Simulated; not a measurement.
# Na3Al4Cl16: the cost of one run

Program: an electronic-structure code. Level of theory: DFT PBE, plane waves, PAW, scalar-relativistic, no spin polarisation. These are calculated values, not measurements.

### Step 1. The structure to begin with

The cell holds 23 atoms (Al4Cl16Na3): a = 6.683 Å, b = 9.985 Å, c = 10.425 Å, α = 90.00°, β = 90.00°, γ = 90.00°.

Coordinates:

```
Na Al Cl
1.0
     6.68317    0.00000    0.00000
     0.00000    9.98486    0.00000
     0.00000    0.00000   10.42522
Na Al Cl
3 4 16
Direct
  0.43878 0.03657 0.37534
  0.56122 0.53657 0.12466
  0.93878 0.46343 0.62466
  0.54293 0.23571 0.78774
  0.95707 0.76429 0.28774
  0.45707 0.73571 0.71226
  0.04293 0.26429 0.21226
  0.64043 0.06450 0.89848
  0.85957 0.93550 0.39848
  0.35957 0.56450 0.60152
  0.14043 0.43550 0.10152
  0.67663 0.41497 0.87274
  0.82337 0.58503 0.37274
  0.32337 0.91497 0.62726
  0.17663 0.08503 0.12726
  0.67542 0.19743 0.59633
  0.82458 0.80257 0.09633
  0.32458 0.69743 0.90367
  0.17542 0.30257 0.40367
  0.19719 0.24126 0.78214
  0.30281 0.75874 0.28214
  0.80281 0.74126 0.71786
  0.69719 0.25874 0.21786
```

### Step 2. Run 1

230 steps of 3 fs at constant energy, with velocities drawn for 1000 K.

input.yaml reads:

```yaml
accuracy: low
crystal:
  lattice:
    - [6.68317, 0.0, 0.0]
    - [0.0, 9.98486, 0.0]
    - [0.0, 0.0, 10.42522]
  atoms:
    - { symbol: Na, position: [0.43878, 0.03657, 0.37534] }
    - { symbol: Na, position: [0.56122, 0.53657, 0.12466] }
    - { symbol: Na, position: [0.93878, 0.46343, 0.62466] }
    - { symbol: Al, position: [0.54293, 0.23571, 0.78774] }
    - { symbol: Al, position: [0.95707, 0.76429, 0.28774] }
    - { symbol: Al, position: [0.45707, 0.73571, 0.71226] }
    - { symbol: Al, position: [0.04293, 0.26429, 0.21226] }
    - { symbol: Cl, position: [0.64043, 0.0645, 0.89848] }
    - { symbol: Cl, position: [0.85957, 0.9355, 0.39848] }
    - { symbol: Cl, position: [0.35957, 0.5645, 0.60152] }
    - { symbol: Cl, position: [0.14043, 0.4355, 0.10152] }
    - { symbol: Cl, position: [0.67663, 0.41497, 0.87274] }
    - { symbol: Cl, position: [0.82337, 0.58503, 0.37274] }
    - { symbol: Cl, position: [0.32337, 0.91497, 0.62726] }
    - { symbol: Cl, position: [0.17663, 0.08503, 0.12726] }
    - { symbol: Cl, position: [0.67542, 0.19743, 0.59633] }
    - { symbol: Cl, position: [0.82458, 0.80257, 0.09633] }
    - { symbol: Cl, position: [0.32458, 0.69743, 0.90367] }
    - { symbol: Cl, position: [0.17542, 0.30257, 0.40367] }
    - { symbol: Cl, position: [0.19719, 0.24126, 0.78214] }
    - { symbol: Cl, position: [0.30281, 0.75874, 0.28214] }
    - { symbol: Cl, position: [0.80281, 0.74126, 0.71786] }
    - { symbol: Cl, position: [0.69719, 0.25874, 0.21786] }
total_charge: -1
basis:
  ecutwfc: 420.0
kpoints:
  mp_grid: { grid: [1, 1, 1] }
hamiltonian:
  xc: pbe
scf:
  occupations: { method: fermi_dirac, width: 0.05 }
  lower_state_search: "off"
md:
  timestep: 3.0
  n_steps: 230
  ensemble: nve
  temperature: 1000.0
  initial_velocities: maxwell_boltzmann
  seed: 400358
```

On the command line:

```sh
$ dft run input.yaml --threads 1 --pin off --max-ram 3072MiB --backend cpu --events-out ev --progress --plain --runs-dir out
```

**Question.** How long does this run take on 1 thread of Arm Neoverse V1, shared host, and how much memory does it need?

About 15 min, with a peak of 0.59 GiB.
